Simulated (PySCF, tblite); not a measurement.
# C₃H₉AsSi: geometry, infrared bands and NMR shifts

What infrared bands and NMR shifts should C₃H₉AsSi (`C=C[C@@H]([SiH3])[AsH2]`) show?

Computed with tblite 0.8.0 and PySCF 2.14.0, with density-fitted response routines of our own, on a single molecule in the gas phase. Atoms count from 0, in the outputs and in this text.

**1. The molecule as given**

14 atoms, charge 0, multiplicity 1; geometry from: force field or distance geometry start.

Bonds of the start (Å): C0–C1 1.31, C1–C2 1.49, C2–Si3 1.89, C2–As4 1.95, C0–H5 1.10, C0–H6 1.08, C1–H7 1.10, C2–H8 1.11, Si3–H9 1.47, Si3–H10 1.46, Si3–H11 1.46, As4–H12 1.57, As4–H13 1.58.

**2. Geometry optimisation with GFN2-xTB**

The job: settings as JSON, then the geometry in Å.

```
{"job": {"kind": "relax", "xc": "GFN2-xTB", "basis": "xTB"}, "charge": 0, "multiplicity": 1}
C     -2.325600    -0.186700     0.316800
C     -1.154000    -0.309000     0.896800
C      0.088500    -0.250700     0.082200
Si     0.963800     1.405700     0.327300
As     1.333200    -1.716600     0.396300
H     -3.238000    -0.234100     0.928000
H     -2.469700    -0.027300    -0.745600
H     -1.029100    -0.462700     1.980500
H     -0.210300    -0.256500    -0.987500
H     -0.012200     2.498100     0.245600
H      1.718100     1.420500     1.582500
H      1.887200     1.510600    -0.800000
H      1.802200    -2.312700    -0.975000
H      2.645300    -1.079200     1.010000
```

The run is started by

```bash
OMP_NUM_THREADS=1 python probes_run.py task.json out
```

The driver reads the jobs from task.json and runs them one after another.

The log of the run:

```text
step      E/eV     max force
  0    -408.99852    2.457
  1    -409.14638    1.768
  2    -409.32707    1.077
  3    -409.42107    0.946
  4    -409.47464    0.672
  5    -409.52489    0.632
  6    -409.55431    0.489
  7    -409.56857    0.365
  8    -409.57822    0.265
  9    -409.58334    0.217
 10    -409.58628    0.133
 11    -409.58788    0.120
 12    -409.58992    0.160
 13    -409.59239    0.156
 14    -409.59453    0.130
 15    -409.59558    0.075
 16    -409.59601    0.042
 17    -409.59633    0.049
 18    -409.59678    0.062
 19    -409.59730    0.070
 20    -409.59782    0.046
 21    -409.59830    0.062
 22    -409.59882    0.069
 23    -409.59959    0.083
 24    -409.60077    0.099
 25    -409.60230    0.109
 26    -409.60369    0.086
 27    -409.60469    0.075
 28    -409.60547    0.076
 29    -409.60637    0.092
 30    -409.60774    0.108
 31    -409.60955    0.108
 32    -409.61166    0.139
 33    -409.61401    0.133
 34    -409.61642    0.112
 35    -409.61855    0.110
 36    -409.62017    0.083
 37    -409.62140    0.090
 38    -409.62272    0.105
 39    -409.62464    0.153
 40    -409.62664    0.199
 41    -409.62904    0.189
 42    -409.63158    0.112
 43    -409.63421    0.092
 44    -409.63552    0.115
 45    -409.63956    0.194
 46    -409.64370    0.236
 47    -409.64545    0.170
 48    -409.64946    0.096
 49    -409.65204    0.116
 50    -409.65519    0.164
 51    -409.65780    0.143
 52    -409.66058    0.144
 53    -409.66268    0.139
 54    -409.66435    0.108
 55    -409.66534    0.099
 56    -409.66605    0.065
 57    -409.66675    0.076
 58    -409.66757    0.081
 59    -409.66841    0.091
 60    -409.66907    0.072
 61    -409.66949    0.079
 62    -409.66990    0.073
 63    -409.67047    0.067
 64    -409.67128    0.065
 65    -409.67230    0.086
 66    -409.67329    0.090
 67    -409.67410    0.078
 68    -409.67489    0.057
 69    -409.67553    0.051
 70    -409.67597    0.045
 71    -409.67635    0.044
 72    -409.67684    0.050
 73    -409.67756    0.070
 74    -409.67850    0.066
 75    -409.67940    0.058
 76    -409.67995    0.044
 77    -409.68024    0.035
 78    -409.68043    0.042
 79    -409.68063    0.040
 80    -409.68084    0.035
 81    -409.68108    0.046
 82    -409.68143    0.053
 83    -409.68201    0.059
 84    -409.68273    0.067
 85    -409.68340    0.055
 86    -409.68392    0.065
 87    -409.68449    0.066
 88    -409.68532    0.074
 89    -409.68629    0.080
 90    -409.68706    0.075
 91    -409.68760    0.052
 92    -409.68804    0.039
 93    -409.68851    0.047
 94    -409.68890    0.052
 95    -409.68920    0.038
 96    -409.68941    0.029
 97    -409.68959    0.028
 98    -409.68990    0.043
 99    -409.69010    0.044
100    -409.69018    0.025
101    -409.69020    0.009
```

Hardware: 1 thread of Arm Neoverse V1, shared host.

Along the way: (not every step is listed)

```tsv
step	energy from step 0 (eV)	largest force (eV/Å)
0	0.0000	2.4571
1	-0.1479	1.7684
2	-0.3286	1.0767
3	-0.4226	0.9460
4	-0.4761	0.6724
5	-0.5264	0.6319
6	-0.5558	0.4889
7	-0.5701	0.3650
8	-0.5797	0.2648
16	-0.5975	0.0423
24	-0.6023	0.0990
32	-0.6131	0.1390
40	-0.6281	0.1989
48	-0.6509	0.0963
56	-0.6675	0.0653
64	-0.6728	0.0653
72	-0.6783	0.0505
80	-0.6823	0.0346
88	-0.6868	0.0745
96	-0.6909	0.0292
97	-0.6911	0.0279
98	-0.6914	0.0428
99	-0.6916	0.0441
100	-0.6917	0.0249
101	-0.6917	0.0095
```

Distances of close pairs at the start and the end, largest changes first:

```tsv
bond	before (Å)	after (Å)	change (Å)
As4–H13	1.583	1.505	-0.077
As4–H12	1.567	1.507	-0.061
C2–As4	1.949	2.003	+0.054
C0–H5	1.099	1.077	-0.022
C2–Si3	1.889	1.910	+0.020
C1–H7	1.102	1.086	-0.015
C2–H8	1.111	1.097	-0.014
C0–C1	1.313	1.323	+0.010
```

The next job starts from the end point, and lists it.

**3. Harmonic vibrations with GFN2-xTB**

The job: settings as JSON, then the geometry in Å.

```
{"job": {"kind": "ir", "xc": "GFN2-xTB", "basis": "xTB"}, "charge": 0, "multiplicity": 1}
C     -2.350696    -0.272837     0.488663
C     -1.069859    -0.312559     0.818089
C      0.063328    -0.229338    -0.136746
Si     1.061619     1.370873     0.161470
As     1.165217    -1.892118     0.040381
H     -3.132557    -0.325710     1.227343
H     -2.666303    -0.177268    -0.538307
H     -0.786327    -0.399325     1.863291
H     -0.330818    -0.225227    -1.160349
H      0.159753     2.515749     0.002705
H      1.613502     1.349242     1.520436
H      2.148460     1.442572    -0.821391
H      2.400392    -1.312984    -0.598781
H      1.723610    -1.531541     1.391055
```

The log of the run:

```text
mode    cm-1     km/mol
  1      65.4      0.06
  2     109.9      0.06
  3     136.2      0.26
  4     157.9      0.15
  5     216.0      1.20
  6     235.9      0.22
  7     341.9      7.33
  8     495.3     12.51
  9     534.2     46.24
 10     583.6     90.22
 11     617.7     12.75
 12     721.5     14.60
 13     764.2    117.72
 14     769.0     98.22
 15     775.1    137.91
 16     784.5    332.92
 17     803.8    197.34
 18     871.9     10.97
 19     955.5     10.19
 20    1006.8     41.82
 21    1008.6    115.54
 22    1109.4     57.73
 23    1116.0     30.52
 24    1207.1      7.65
 25    1300.1      4.05
 26    1415.8      7.52
 27    1690.7     28.47
 28    1892.3    806.02
 29    1904.6    539.75
 30    2227.3    203.96
 31    2230.5    376.61
 32    2242.9    369.78
 33    2888.2     56.30
 34    2999.6     48.76
 35    3089.3     22.22
 36    3118.1     49.42
```

Hardware: 1 thread of Arm Neoverse V1, shared host.

Which atoms move in the most intense modes:

```tsv
cm⁻¹	km/mol	atoms
775	137.9	H10 48 %, H9 40 %
784	332.9	H9 37 %, H11 31 %, H10 20 %
804	197.3	C2 38 %, Si3 14 %, H8 11 %
1892	806.0	H12 83 %, H13 16 %
1905	539.8	H13 83 %, H12 16 %
2227	204.0	H11 83 %, H10 14 %
2230	376.6	H10 82 %, H11 14 %
2243	369.8	H9 96 %
```

**4. Shielding tensors: PBE0/pcSseg-1**

The job, as its differences from that of step 3:

```diff
@@ -1,2 +1,2 @@
-{"job": {"kind": "ir", "xc": "GFN2-xTB", "basis": "xTB"}, "charge": 0, "multiplicity": 1}
+{"job": {"kind": "nmr", "xc": "PBE0", "basis": "pcSseg-1"}, "charge": 0, "multiplicity": 1}
 C     -2.350696    -0.272837     0.488663
```

With the program's defaults for keys left out, this is: GIAO PBE0/pcSseg-1 NMR shielding, non-relativistic, gas phase.

The log of the run:

```text
coarse grid: 51536 points
cycle   1  E = -2644.2099297457  dE = -5.830e-01  |g| = 7.400e-01  |ddm| = 3.379e+00
cycle   2  E = -2644.1993537642  dE =  1.058e-02  |g| = 6.107e-01  |ddm| = 7.295e-01
cycle   3  E = -2644.2478137123  dE = -4.846e-02  |g| = 1.293e-01  |ddm| = 5.651e-01
cycle   4  E = -2644.2516500404  dE = -3.836e-03  |g| = 3.984e-02  |ddm| = 1.709e-01
cycle   5  E = -2644.2520288060  dE = -3.788e-04  |g| = 1.115e-02  |ddm| = 4.244e-02
cycle   6  E = -2644.2520611188  dE = -3.231e-05  |g| = 2.852e-03  |ddm| = 1.279e-02
cycle   7  E = -2644.2520628760  dE = -1.757e-06  |g| = 9.100e-04  |ddm| = 2.834e-03
final grid: 106976 points
cycle   8  E = -2644.2520844838  dE =  1.042e-07  |g| = 1.258e-03  |ddm| = 2.719e-03
cycle   9  E = -2644.2520839342  dE =  5.496e-07  |g| = 1.952e-03  |ddm| = 2.761e-03
cycle  10  E = -2644.2520848698  dE = -9.356e-07  |g| = 2.234e-04  |ddm| = 1.634e-03
cycle  11  E = -2644.2520848833  dE = -1.356e-08  |g| = 1.925e-05  |ddm| = 2.355e-04
cycle  12  E = -2644.2520848834  dE = -6.276e-11  |g| = 5.606e-06  |ddm| = 2.877e-05
converged SCF energy = -2644.2520848834

GIAO shielding tensors (ppm)
atom      isotropic    diamagn.    paramagn.     s11        s22        s33       span
  0 C       66.779     253.383    -186.604    -43.866     89.126    155.077    198.943
  1 C       40.503     256.787    -216.284    -82.087     53.183    150.414    232.501
  2 C      164.601     250.938     -86.337    138.693    160.463    194.647     55.954
  3 Si     400.318     880.153    -479.835    351.870    379.738    469.346    117.476
  4 As    1664.202    2874.594   -1210.392   1506.390   1542.611   1943.605    437.215
  5 H       26.452      28.975      -2.523     23.170     25.163     31.022      7.853
  6 H       26.218      31.600      -5.382     22.438     25.456     30.759      8.321
  7 H       25.864      32.124      -6.260     22.833     24.481     30.279      7.446
  8 H       29.809      33.059      -3.250     26.270     27.999     35.159      8.889
  9 H       27.515      29.334      -1.819     23.501     25.375     33.668     10.167
 10 H       27.706      29.947      -2.241     24.530     26.600     31.987      7.457
 11 H       27.529      29.816      -2.286     23.852     25.932     32.803      8.951
 12 H       28.305      29.623      -1.318     20.987     24.874     39.053     18.066
 13 H       28.611      29.870      -1.259     22.096     25.186     38.553     16.457
```

Run time: 29 s. Hardware: 1 thread of Arm Neoverse V1, shared host; peak memory 0.76 GiB.

Shifts follow as δ = σ(reference) − σ, with reference shieldings (ppm) from runs at the same level and on the same kind of geometry: ¹H TMS 31.72, ¹³C TMS 186.9, ²⁹Si TMS 349.2, ⁷⁵As AsH3 1989. The references are single molecules in the gas phase. Shifts against hydride references such as AlH4− lie on their own scale. Atoms listed in one row are averaged.

```tsv
atoms	environment	σ (ppm)	δ (ppm)
C1	alkene CH	40.5	146.4
C0	terminal =CH2 carbon	66.8	120.1
C2	allylic sp3 CH bonded to As and Si	164.6	22.3
H7	hydrogen on an alkene CH	25.86	5.85
H6	hydrogen on a terminal =CH2 carbon	26.22	5.50
H5	hydrogen on a terminal =CH2 carbon	26.45	5.27
H9, H10, H11	hydrogen on a silicon bonded to C	27.58	4.13
H12, H13	hydrogen on an arsenic bonded to C	28.46	3.26
H8	hydrogen on an allylic sp3 CH bonded to As and Si	29.81	1.91
Si3	silicon bonded to C, 3 H	400.3	-51.2
As4	arsenic bonded to C, 2 H	1664	324
```

Charges from the same density, by scheme (e):

```tsv
atoms	Mulliken	IAO	Hirshfeld	ESP fit
C0	-0.13	-0.33	-0.11	-0.46
C1	-0.19	-0.13	-0.05	-0.07
C2	-0.64	-0.54	-0.15	-0.18
Si3	0.54	0.60	0.30	0.24
As4	0.06	0.23	0.14	-0.15
```

Mayer bond orders: C0–C1 1.97, C1–C2 0.98, C2–Si3 0.85, C2–As4 0.96.

**5. Outcome**

```
                                                              quantity                                   value
                             strongest single infrared mode (GFN2-xTB)                   1892 cm⁻¹, 806 km/mol
                                          zero-point energy (GFN2-xTB)                           60.6 kcal/mol
                                ¹³C shifts against TMS (PBE0/pcSseg-1)                  146.4, 120.1, 22.3 ppm
¹H shifts against TMS (PBE0/pcSseg-1, means over atoms taken as alike)  5.85, 5.50, 5.27, 4.13, 3.26, 1.91 ppm
                               ²⁹Si shifts against TMS (PBE0/pcSseg-1)                               -51.2 ppm
                              ⁷⁵As shifts against AsH3 (PBE0/pcSseg-1)                                 324 ppm
```

**Reading.** Over 101 steps the energy fell by 0.692 eV; of the close pairs, As4–H13 changed most, 1.583 to 1.505 Å. All 36 modes are real, so the xTB geometry is a minimum. The strongest single mode, at 1892 cm⁻¹, moves mainly H12. GFN2-xTB is a fitted tight-binding method: band positions and strengths are rough. Its intensities can rank the bands wrongly. C1 (alkene CH) lies farthest downfield among carbon, at 146.4 ppm; an sp2 carbon of a C=C bond. The most deshielded hydrogen is H7 (hydrogen on an alkene CH), at 5.85 ppm: a vinylic proton, deshielded by the sp2 carbon and the C=C anisotropy. At PBE0/pcSseg-1: Shielding is most anisotropic at As4 (span 437 ppm, paramagnetic term -1210 ppm). Spin-orbit coupling is left out, which matters for shieldings and couplings at and beside the heavy atoms.
